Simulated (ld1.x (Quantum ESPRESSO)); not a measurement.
# La: generating and testing a TM potential

Do these settings give a usable potential? It is generated, then checked for transferability, scattering, ghosts and hardness.

Method: ld1.x (Quantum ESPRESSO) 7.5, PBE, scalar-relativistic.

## Step 1: The atom and the settings

The settings as typed:

```
element                        : lanthanum (La, Z = 57)
type                           : norm-conserving Troullier–Martins (Kleinman–Bylander form)
frozen core                    : [Kr] 4d10
valence charge                 : 11
reference configuration        : 4f0 5s2 5p6 5d1.5 6s1.5 6p0
partial waves                  : 5s (bound): rc 2.30 bohr; 5d (bound): rc 0.95 bohr; 4f (bound, empty): rc 1.60 bohr; 5p (bound): rc 2.15 bohr
occupied shells without a wave : 6s
local potential                : the p channel
core correction                : Bessel-smoothed model core inside 0.60 bohr
```

## Step 2: Generation

Contents of La.in:

```
 &input
   title='La', zed=57., rel=1, dft='PBE', iswitch=3,
   config='[Xe] 4f0 5d1.5 6s1.5 6p0',
   nld=4, rlderiv=2.50, eminld=-5.0, emaxld=5.0, deld=0.02
 /
 &inputp
   pseudotype=2, tm=.true., lloc=1,
   nlcc=.true., new_core_ps=.true., rcore=0.60,
   file_pseudopw='La.UPF', file_wfcaegen='ae.wfc', file_wfcncgen='nc.wfc', file_beta='beta', file_chi='chi'
 /
4
5S  1  0   2.00   0.00  2.30  2.30  0.0
5D  3  2   1.50   0.00  0.95  0.95  0.0
4F  4  3   0.00   0.00  1.60  1.60  0.0
5P  2  1   6.00   0.00  2.15  2.15  0.0
 &test
   configts(1)='4f0 5s2 5p6 5d1.5 6s1.5 6p0'
 /
```

On the command line:

```console
$ ld1.x < La.in > La.out
```

What the program wrote to La.out (without the banner and most projector matrices):

```text
     Program LD1 v.7.5
     --------------------------- All-electron run ----------------------------

     La
     scalar relativistic calculation

     atomic number is 57.00
     dft =PBE   lsd =0 sic =0 latt =0  beta=0.20 tr2=1.0E-14
     Exchange-correlation= PBE
                           (   1   4   3   4   0   0   0)
     mesh =1253 r(mesh) = 100.17801 a.u. xmin = -7.00 dx = 0.01250
     1 Ry =  13.60569312 eV, c = 137.03599908

     n l     nl                  e(Ry)          e(Ha)          e(eV)
     1 0     1S 1( 2.00)     -2848.1995     -1424.0998    -38751.7287
     2 0     2S 1( 2.00)      -453.3474      -226.6737     -6168.1055
     2 1     2P 1( 6.00)      -406.2941      -203.1470     -5527.9124
     3 0     3S 1( 2.00)       -96.9145       -48.4572     -1318.5887
     3 1     3P 1( 6.00)       -81.8913       -40.9457     -1114.1885
     4 0     4S 1( 2.00)       -19.5196        -9.7598      -265.5775
     4 1     4P 1( 6.00)       -14.6348        -7.3174      -199.1171
     3 2     3D 1(10.00)       -60.3140       -30.1570      -820.6134
     5 0     5S 1( 2.00)        -2.7993        -1.3996       -38.0860
     5 1     5P 1( 6.00)        -1.5897        -0.7949       -21.6296
     4 2     4D 1(10.00)        -7.5678        -3.7839      -102.9652
     4 3     4F 1( 0.00)        -0.2571        -0.1286        -3.4984
     5 2     5D 1( 1.50)        -0.1905        -0.0952        -2.5913
     6 0     6S 1( 1.50)        -0.2493        -0.1246        -3.3918
     6 1     6P 1( 0.00)        -0.0877        -0.0438        -1.1929

     final scf error:  6.1E-15 reached in  26 iterations

     Etot =  -16986.552270 Ry,   -8493.276135 Ha, -231113.817399 eV

     Ekin =   17968.582523 Ry,    8984.291262 Ha,  244475.019664 eV
     Encl =  -41112.213837 Ry,  -20556.106919 Ha, -559360.165077 eV
     Eh   =    6563.342078 Ry,    3281.671039 Ha,   89298.818178 eV
     Exc  =    -406.263034 Ry,    -203.131517 Ha,   -5527.490165 eV

     normalization and overlap integrals

     s(1S/1S) =  1.000000  <r> =   0.0251  <r2> =    0.0009  r(max) =   0.0161
     s(2S/2S) =  1.000000  <r> =   0.1074  <r2> =    0.0136  r(max) =   0.0914
     s(2P/2P) =  1.000000  <r> =   0.0942  <r2> =    0.0108  r(max) =   0.0729
     s(3S/3S) =  1.000000  <r> =   0.2852  <r2> =    0.0929  r(max) =   0.2610
     s(3P/3P) =  1.000000  <r> =   0.2832  <r2> =    0.0930  r(max) =   0.2546
     s(4S/4S) =  1.000000  <r> =   0.6542  <r2> =    0.4827  r(max) =   0.6108
     s(4P/4P) =  1.000000  <r> =   0.6931  <r2> =    0.5459  r(max) =   0.6341
     s(3D/3D) =  1.000000  <r> =   0.2600  <r2> =    0.0797  r(max) =   0.2111
     s(5S/5S) =  1.000000  <r> =   1.5599  <r2> =    2.7333  r(max) =   1.4112
     s(5P/5P) =  1.000000  <r> =   1.8111  <r2> =    3.7190  r(max) =   1.5792
     s(4D/4D) =  1.000000  <r> =   0.7675  <r2> =    0.6831  r(max) =   0.6750
     s(4F/4F) =  1.000000  <r> =   1.1931  <r2> =    1.9348  r(max) =   0.7460
     s(5D/5D) =  1.000000  <r> =   3.1067  <r2> =   11.7583  r(max) =   2.2411
     s(6S/6S) =  1.000000  <r> =   4.5228  <r2> =   23.2036  r(max) =   3.8843
     s(6P/6P) =  1.000000  <r> =   6.2350  <r2> =   44.6618  r(max) =   5.1138

     ------------------------ End of All-electron run ------------------------

     --------------------- Generating NC pseudopotential ---------------------

      Generating local pot.: lloc=1, matching radius rcloc =   2.1500

      Computing core charge for nlcc:

       r > 0.60 : true rho core
      Core charge pseudized with two Bessel functions
      Integrated core pseudo-charge :  22.31

      Wfc   5S  rcut= 2.298  Using Troullier-Martins method
     Message from routine find_coeff:
     giving up minimization, the error is still 0.1378E+03

      Wfc   5D  rcut= 0.958  Using Troullier-Martins method

      Wfc   4F  rcut= 1.619  Using Troullier-Martins method

     ------------------- End of pseudopotential generation -------------------

     [... the all-electron block is printed once more ...]


     Computing logarithmic derivative in   2.49233
     Message from routine find_coeff:
     giving up minimization, the error is still 0.1378E+03

       Warning: n=1, l=0 expected 0 nodes, found 1
       Setting wfc to zero for this iteration
       (This warning will only be printed once per wavefunction)

       Warning: n=3, l=2 expected 0 nodes, found 1
       Setting wfc to zero for this iteration
       (This warning will only be printed once per wavefunction)

       Warning: n=2, l=1 expected 0 nodes, found 1
       Setting wfc to zero for this iteration
       (This warning will only be printed once per wavefunction)

       Warning: n=4, l=3 expected 0 nodes, found 1
       Setting wfc to zero for this iteration
       (This warning will only be printed once per wavefunction)

     [... 2 repeated lines left out ...]
       (This warning will only be printed once per wavefunction)

     Computing logarithmic derivative in   2.49233
     Computing the partial wave expansion
     R is outside the sphere for l=    0 j= 0.00
       no projector for channel:   1
     R is outside the sphere for l=    2 j= 0.00
     R is outside the sphere for l=    3 j= 0.00

     ---------------------- Testing the pseudopotential ----------------------

     La
     scalar relativistic calculation

     atomic number is 57.00   valence charge is 11.00
     dft =PBE   lsd =0 sic =0 latt =0  beta=0.20 tr2=1.0E-14
     mesh =1253 r(mesh) = 100.17801 xmin = -7.00 dx = 0.01250

     n l     nl             e AE (Ry)        e PS (Ry)    De AE-PS (Ry)
     4 3     4F   1( 0.00)       -0.25713       -0.25713        0.00000
     1 0     5S   1( 2.00)       -2.79927       -3.17800        0.37873  !
     2 1     5P   1( 6.00)       -1.58975       -1.95502        0.36528  !
     3 2     5D   1( 1.50)       -0.19045       -0.67674        0.48628  !
     2 0     6S   1( 1.50)       -0.24929       -0.12319       -0.12610  !
     3 1     6P   1( 0.00)       -0.08767       -0.08767        0.00000

     eps = 3.9E-15  iter = 66

     Etot =  -16986.552270 Ry,   -8493.276135 Ha, -231113.817399 eV
     Etotps =  -121.979801 Ry,     -60.989900 Ha,   -1659.619737 eV

     Ekin =      16.162250 Ry,       8.081125 Ha,     219.898613 eV
     Encl =    -120.045068 Ry,     -60.022534 Ha,   -1633.296355 eV
     Ehrt =      48.847639 Ry,      24.423820 Ha,     664.605988 eV
     Ecxc =     -66.690536 Ry,     -33.345268 Ha,    -907.370961 eV
     (Ecc =     -55.764477 Ry,     -27.882239 Ha,    -758.714367 eV)
     Epseu=      -0.254086 Ry,      -0.127043 Ha,      -3.457021 eV

     ---------------------- End of pseudopotential test ----------------------
```

Wall time 3.8 s (1 thread, shared host). (Generation and the later configuration tests together.)

All-electron and pseudo partial waves u(r) = r·R(r), from the program's wave files:

| r (bohr) | 4f AE | 4f PS |
| --- | --- | --- |
| 0.115 | 0.0531 | 0.0034 |
| 0.230 | 0.2745 | 0.0480 |
| 0.345 | 0.5372 | 0.1958 |
| 0.460 | 0.7402 | 0.4547 |
| 0.575 | 0.8613 | 0.7459 |
| 0.690 | 0.9107 | 0.9604 |
| 0.805 | 0.9104 | 1.0424 |
| 0.920 | 0.8801 | 1.0112 |
| 1.035 | 0.8335 | 0.9225 |
| 1.150 | 0.7795 | 0.8239 |
| 1.265 | 0.7235 | 0.7388 |
| 1.380 | 0.6680 | 0.6709 |
| 1.495 | 0.6144 | 0.6146 |
| 1.610 | 0.5636 | 0.5636 |
| 1.725 | 0.5158 | 0.5158 |
| 1.840 | 0.4714 | 0.4714 |
| 1.955 | 0.4304 | 0.4304 |
| 2.070 | 0.3928 | 0.3928 |
| 2.185 | 0.3584 | 0.3584 |
| 2.300 | 0.3271 | 0.3271 |
| 2.415 | 0.2987 | 0.2987 |
| 2.530 | 0.2730 | 0.2730 |
| 2.645 | 0.2497 | 0.2497 |
| 2.760 | 0.2286 | 0.2286 |
| 2.875 | 0.2096 | 0.2096 |
| 2.990 | 0.1923 | 0.1923 |

[end of part 1 of 2]
